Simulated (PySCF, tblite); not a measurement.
**C₄H₈AlClN₂: geometry, infrared bands and NMR shifts**

What infrared bands and NMR shifts should C₄H₈AlClN₂ (`C=[N][Al@@-]([CH3])([Cl])[N+]#CC`) show?

Computed with tblite 0.8.0 and PySCF 2.14.0, with density-fitted response routines of our own, on a single molecule in the gas phase. Atoms count from 0, in the outputs and in this text.

**1. The molecule as given**

16 atoms, charge 0, multiplicity 1; geometry from: force field or distance geometry start.

Bonds of the start (Å): C0–N1 1.28, N1–Al2 1.90, Al2–C3 2.01, Al2–Cl4 2.21, Al2–N5 1.85, N5–C6 1.16, C6–C7 1.47, C0–H8 1.08, C0–H9 1.09, C3–H10 1.11, C3–H11 1.11, C3–H12 1.10, C7–H13 1.11, C7–H14 1.11, C7–H15 1.11.

**2. Geometry optimisation with GFN2-xTB**

Job settings and geometry (Å):

```
{"job": {"kind": "relax", "xc": "GFN2-xTB", "basis": "xTB"}, "charge": 0, "multiplicity": 1}
C     -2.051100    -1.858300    -0.316700
N     -1.912300    -1.196700     0.767900
Al    -0.878500     0.399800     0.871600
C     -1.685800     1.773700    -0.352000
Cl    -0.895100     1.165100     2.949100
N      0.862500     0.054500     0.335400
C      1.955500    -0.158400     0.003900
C      3.335500    -0.430900    -0.406100
H     -1.602500    -1.519400    -1.242500
H     -2.654000    -2.766100    -0.314500
H     -1.610200     1.414200    -1.394800
H     -2.756100     1.911000    -0.078400
H     -1.143600     2.726300    -0.220700
H      3.737500     0.443400    -0.954800
H      3.339300    -1.311700    -1.077600
H      3.951300    -0.637400     0.495900
```

On the command line:

```bash
$ OMP_NUM_THREADS=1 python probes_run.py task.json out
```

The driver reads the jobs from task.json and runs them one after another.

Output:

```text
step      E/eV     max force
  0    -655.64320    3.319
  1    -655.91005    2.354
  2    -656.16114    2.314
  3    -656.12293    5.057
  4    -656.22412    0.414
  5    -656.23642    0.313
  6    -656.25977    0.244
  7    -656.26744    0.243
  8    -656.28366    0.313
  9    -656.29378    0.300
 10    -656.30504    0.362
 11    -656.31637    0.348
 12    -656.33161    0.296
 13    -656.34730    0.313
 14    -656.36197    0.340
 15    -656.37360    0.322
 16    -656.38523    0.287
 17    -656.40041    0.276
 18    -656.41406    0.263
 19    -656.42358    0.258
 20    -656.43089    0.280
 21    -656.43963    0.225
 22    -656.45123    0.453
 23    -656.46355    0.275
 24    -656.47326    0.423
 25    -656.48240    0.228
 26    -656.48731    0.200
 27    -656.49659    0.194
 28    -656.50223    0.180
 29    -656.50873    0.186
 30    -656.51470    0.238
 31    -656.52254    0.344
 32    -656.53154    0.391
 33    -656.53766    0.390
 34    -656.54673    0.217
 35    -656.55117    0.182
 36    -656.55363    0.164
 37    -656.55656    0.152
 38    -656.56087    0.177
 39    -656.56629    0.157
 40    -656.57234    0.231
 41    -656.57934    0.285
 42    -656.58632    0.289
 43    -656.58931    0.307
 44    -656.59394    0.291
 45    -656.59628    0.151
 46    -656.59796    0.078
 47    -656.59950    0.087
 48    -656.60145    0.146
 49    -656.60443    0.174
 50    -656.60875    0.206
 51    -656.61377    0.116
 52    -656.61650    0.144
 53    -656.61701    0.305
 54    -656.61925    0.188
 55    -656.62039    0.077
 56    -656.62147    0.066
 57    -656.62197    0.045
 58    -656.62229    0.053
 59    -656.62270    0.057
 60    -656.62328    0.071
 61    -656.62392    0.076
 62    -656.62463    0.066
 63    -656.62532    0.052
 64    -656.62588    0.064
 65    -656.62631    0.070
 66    -656.62667    0.053
 67    -656.62703    0.055
 68    -656.62740    0.051
 69    -656.62783    0.074
 70    -656.62837    0.089
 71    -656.62896    0.077
 72    -656.62947    0.054
 73    -656.62985    0.059
 74    -656.63019    0.058
 75    -656.63056    0.057
 76    -656.63093    0.054
 77    -656.63121    0.043
 78    -656.63140    0.033
 79    -656.63159    0.036
 80    -656.63188    0.039
 81    -656.63231    0.043
 82    -656.63280    0.040
 83    -656.63323    0.047
 84    -656.63359    0.095
 85    -656.63400    0.077
 86    -656.63449    0.100
 87    -656.63490    0.032
 88    -656.63505    0.024
 89    -656.63509    0.013
 90    -656.63511    0.011
 91    -656.63513    0.007
```

Step by step: (not every step is listed) (the energy doesn't fall at every step)

| step | energy from step 0 (eV) | largest force (eV/Å) |
| --- | --- | --- |
| 0 | 0.0000 | 3.3189 |
| 1 | -0.2668 | 2.3535 |
| 2 | -0.5179 | 2.3144 |
| 3 | -0.4797 | 5.0570 |
| 4 | -0.5809 | 0.4139 |
| 5 | -0.5932 | 0.3134 |
| 6 | -0.6166 | 0.2435 |
| 7 | -0.6242 | 0.2434 |
| 8 | -0.6405 | 0.3133 |
| 15 | -0.7304 | 0.3220 |
| 22 | -0.8080 | 0.4527 |
| 29 | -0.8655 | 0.1858 |
| 36 | -0.9104 | 0.1641 |
| 43 | -0.9461 | 0.3067 |
| 50 | -0.9656 | 0.2061 |
| 57 | -0.9788 | 0.0455 |
| 64 | -0.9827 | 0.0637 |
| 71 | -0.9858 | 0.0770 |
| 78 | -0.9882 | 0.0329 |
| 85 | -0.9908 | 0.0767 |
| 86 | -0.9913 | 0.0995 |
| 87 | -0.9917 | 0.0323 |
| 88 | -0.9918 | 0.0237 |
| 89 | -0.9919 | 0.0134 |
| 90 | -0.9919 | 0.0110 |
| 91 | -0.9919 | 0.0071 |

Close pairs (by a distance rule), those that changed most:

| bond | before (Å) | after (Å) | change (Å) |
| --- | --- | --- | --- |
| Al2–Cl4 | 2.214 | 2.053 | -0.161 |
| Al2–N5 | 1.854 | 2.011 | +0.157 |
| N1–Al2 | 1.905 | 1.797 | -0.108 |
| C6–C7 | 1.465 | 1.426 | -0.039 |
| C0–N1 | 1.278 | 1.241 | -0.037 |
| Al2–C3 | 2.009 | 1.987 | -0.022 |
| C7–H15 | 1.112 | 1.090 | -0.022 |
| C3–H11 | 1.113 | 1.093 | -0.020 |

The next job starts from the end point, and lists it.

**3. Vibrational analysis with GFN2-xTB**

Job settings and geometry (Å):

```
{"job": {"kind": "ir", "xc": "GFN2-xTB", "basis": "xTB"}, "charge": 0, "multiplicity": 1}
C     -1.898064    -2.225140    -0.287270
N     -1.533553    -1.101816     0.094225
Al    -1.067822     0.520347     0.711358
C     -1.722124     2.139100    -0.237168
Cl    -0.712995     0.468162     2.733234
N      0.838069     0.427092     0.075506
C      1.899810     0.033897    -0.112434
C      3.220935    -0.443584    -0.356199
H     -1.202918    -2.961830    -0.713719
H     -2.939207    -2.565177    -0.234628
H     -1.680801     1.976406    -1.317362
H     -2.757980     2.404217    -0.009837
H     -1.128915     3.036236    -0.033294
H      3.788656     0.307062    -0.905987
H      3.178096    -1.364663    -0.937455
H      3.711215    -0.641363     0.596763
```

Output:

```text
mode    cm-1     km/mol
  1     -30.8      0.08
  2      26.5      3.90
  3      41.7      3.45
  4      68.8      0.81
  5      85.5      0.13
  6      99.7      0.38
  7     121.0      0.22
  8     139.6      0.57
  9     148.8      2.93
 10     171.8     16.70
 11     228.9     20.31
 12     237.6     24.95
 13     292.9     22.37
 14     361.5      0.34
 15     372.1      1.70
 16     435.4     12.36
 17     542.2     10.93
 18     567.2     93.51
 19     639.8    267.37
 20     680.6    137.61
 21     985.4     13.44
 22     988.9     11.62
 23     999.2      7.61
 24    1010.4     50.97
 25    1133.6      1.42
 26    1332.2      9.60
 27    1357.2     39.51
 28    1397.5     18.50
 29    1399.3     17.31
 30    1471.0     16.39
 31    1473.7      1.50
 32    1479.1      0.40
 33    1801.6    175.39
 34    2358.8    152.13
 35    2783.8    126.61
 36    2851.9    225.14
 37    2929.6     43.48
 38    2944.6     64.45
 39    2958.6     17.91
 40    3010.0      0.38
 41    3012.9      0.44
 42    3017.5      0.84
```

Which atoms move in the most intense modes:

| cm⁻¹ | km/mol | atoms |
| --- | --- | --- |
| 567 | 93.5 | H11 45 %, C3 20 %, H10 15 % |
| 640 | 267.4 | Al2 47 %, H10 18 %, C3 15 % |
| 681 | 137.6 | Al2 52 %, C3 23 % |
| 1802 | 175.4 | N1 51 %, C0 47 % |
| 2359 | 152.1 | C6 61 %, N5 38 % |
| 2784 | 126.6 | H8 68 %, H9 23 % |
| 2852 | 225.1 | H9 71 %, H8 26 % |
| 2945 | 64.5 | H10 54 %, H11 37 % |

**4. Shielding tensors: PBE0/pcSseg-1**

Same as in step 3 but for these lines:

```diff
@@ -1,2 +1,2 @@
-{"job": {"kind": "ir", "xc": "GFN2-xTB", "basis": "xTB"}, "charge": 0, "multiplicity": 1}
+{"job": {"kind": "nmr", "xc": "PBE0", "basis": "pcSseg-1"}, "charge": 0, "multiplicity": 1}
 C     -1.898064    -2.225140    -0.287270
```

With the program's defaults for keys left out, this is: GIAO PBE0/pcSseg-1 NMR shielding, non-relativistic, gas phase.

Output:

```text
coarse grid: 14680 points
cycle   1  E = -968.6379658413  dE =  7.780e-01  |g| = 7.164e-01  |ddm| = 3.597e+00
cycle   2  E = -968.3176186522  dE =  3.203e-01  |g| = 1.388e+00  |ddm| = 1.756e+00
cycle   3  E = -968.7578260220  dE = -4.402e-01  |g| = 2.313e-01  |ddm| = 1.263e+00
cycle   4  E = -968.7694360935  dE = -1.161e-02  |g| = 6.502e-02  |ddm| = 1.947e-01
cycle   5  E = -968.7699677265  dE = -5.316e-04  |g| = 4.356e-02  |ddm| = 6.012e-02
cycle   6  E = -968.7703601752  dE = -3.924e-04  |g| = 6.668e-03  |ddm| = 2.908e-02
cycle   7  E = -968.7703703855  dE = -1.021e-05  |g| = 2.089e-03  |ddm| = 6.682e-03
cycle   8  E = -968.7703713474  dE = -9.619e-07  |g| = 2.859e-04  |ddm| = 1.740e-03
final grid: 133432 points
cycle   9  E = -968.8123785428  dE = -3.130e-05  |g| = 7.722e-03  |ddm| = 2.278e-02
cycle  10  E = -968.8123748087  dE =  3.734e-06  |g| = 8.598e-03  |ddm| = 1.279e-02
cycle  11  E = -968.8123917729  dE = -1.696e-05  |g| = 1.773e-03  |ddm| = 7.203e-03
cycle  12  E = -968.8123924071  dE = -6.342e-07  |g| = 3.998e-04  |ddm| = 1.311e-03
cycle  13  E = -968.8123924405  dE = -3.334e-08  |g| = 7.724e-05  |ddm| = 3.094e-04
cycle  14  E = -968.8123924419  dE = -1.417e-09  |g| = 2.445e-05  |ddm| = 8.188e-05
cycle  15  E = -968.8123924420  dE = -7.140e-11  |g| = 1.652e-05  |ddm| = 2.068e-05
converged SCF energy = -968.8123924420

GIAO shielding tensors (ppm)
atom      isotropic    diamagn.    paramagn.     s11        s22        s33       span
  0 C       24.692     252.890    -228.198    -60.382     11.919    122.537    182.919
  1 N     -235.108     332.404    -567.512   -761.975   -208.514    265.164   1027.140
  2 Al     449.628     797.652    -348.024    391.583    426.474    530.827    139.244
  3 C      198.078     251.694     -53.616    195.814    196.999    201.420      5.605
  4 Cl     990.939    1150.404    -159.465    925.297    993.384   1054.136    128.839
  5 N       23.310     339.558    -316.248   -130.835   -127.343    328.109    458.944
  6 C       58.906     271.564    -212.657    -44.205    -34.582    255.506    299.711
  7 C      186.042     250.591     -64.549    177.901    178.173    202.051     24.150
  8 H       22.135      32.159     -10.025     20.364     21.800     24.239      3.875
  9 H       22.251      27.488      -5.237     20.380     21.052     25.321      4.941
 10 H       32.475      32.038       0.437     27.970     29.747     39.709     11.739
 11 H       32.149      28.727       3.421     27.532     28.822     40.091     12.559
 12 H       32.375      30.556       1.819     28.271     29.952     38.902     10.631
 13 H       29.391      26.407       2.984     24.400     27.136     36.637     12.237
 14 H       29.324      28.792       0.532     24.138     27.304     36.532     12.394
 15 H       29.287      27.038       2.248     24.295     27.504     36.061     11.766
```

It took 67 s on 1 thread of Arm Neoverse N1, shared host; peak memory 0.84 GiB.

The references, computed at this level on geometries of the same kind, shield at (ppm): ¹H TMS 31.72, ¹³C TMS 186.9, ¹⁵N NH3 267.7, ²⁷Al AlH4- 490.0, ³⁵Cl HCl 950. Their shielding less the atom's gives the shift. The references are single molecules in the gas phase, so shifts against H2O, NH3, PH3, H3PO4 or CFCl3 are not on the usual liquid scales and can be off by tens of ppm. Shifts against hydride references such as AlH4− lie on their own scale. Atoms listed in one row are averaged.

| atoms | environment | σ (ppm) | δ (ppm) |
| --- | --- | --- | --- |
| C0 | C=N carbon | 24.7 | 162.2 |
| C6 | nitrilium-type carbon | 58.9 | 128.0 |
| C7 | methyl carbon α to a nitrile | 186.0 | 0.9 |
| C3 | methyl carbon bonded to Al | 198.1 | -11.2 |
| H8 | hydrogen on a C=N carbon | 22.13 | 9.58 |
| H9 | hydrogen on a C=N carbon | 22.25 | 9.47 |
| H13, H14, H15 | hydrogen on a methyl carbon α to a nitrile | 29.33 | 2.38 |
| H10, H11, H12 | hydrogen on a methyl carbon bonded to Al | 32.33 | -0.62 |
| N1 | imine nitrogen | -235.1 | 502.8 |
| N5 | donor nitrogen of a Lewis adduct | 23.3 | 244.4 |
| Al2 | aluminium bonded to C, Cl, 2 N | 449.6 | 40.3 |
| Cl4 | chlorine bonded to Al | 991 | -41 |

The run also stored atomic charges by several schemes (e):

| atoms | Mulliken | IAO | Hirshfeld | ESP fit |
| --- | --- | --- | --- | --- |
| C0 | 0.07 | -0.07 | 0.00 | 0.09 |
| N1 | -0.64 | -0.54 | -0.30 | -0.51 |
| Al2 | 0.99 | 0.95 | 0.41 | 0.73 |
| C3 | -0.71 | -0.81 | -0.29 | -0.63 |
| Cl4 | -0.41 | -0.40 | -0.26 | -0.37 |
| N5 | -0.42 | -0.18 | -0.09 | -0.31 |
| C6 | 0.23 | 0.27 | 0.19 | 0.45 |
| C7 | -0.20 | -0.46 | -0.06 | -0.57 |

Mayer bond orders: C0–N1 2.00, N1–Al2 0.86, Al2–C3 0.86, Al2–Cl4 0.94, Al2–N5 0.33, N5–C6 2.73, C6–C7 1.08.

**5. Outcome**

| quantity | value |
| --- | --- |
| strongest single infrared mode (GFN2-xTB) | 640 cm⁻¹, 267 km/mol |
| zero-point energy (GFN2-xTB) | 68.6 kcal/mol |
| ¹³C shifts against TMS (PBE0/pcSseg-1) | 162.2, 128.0, 0.9, -11.2 ppm |
| ¹H shifts against TMS (PBE0/pcSseg-1, means over atoms taken as alike) | 9.58, 9.47, 2.38, -0.62 ppm |
| ¹⁵N shifts against NH3 (PBE0/pcSseg-1) | 502.8, 244.4 ppm |
| ²⁷Al shifts against AlH4- (PBE0/pcSseg-1) | 40.3 ppm |
| ³⁵Cl shifts against HCl (PBE0/pcSseg-1) | -41 ppm |

Over 91 steps the energy fell by 0.992 eV; of the close pairs, Al2–Cl4 changed most, 2.214 to 2.053 Å. The lowest mode is imaginary (31i cm⁻¹), so the xTB geometry is not a minimum. The strongest single mode, at 640 cm⁻¹, has its largest shares on Al2, H10 and C3 (the list is cut at 3 atoms). GFN2-xTB is a fitted tight-binding method: band positions and strengths are rough. Its intensities can rank the bands wrongly. At PBE0/pcSseg-1: Shielding is most anisotropic at N1 (span 1027 ppm, paramagnetic term -568 ppm).
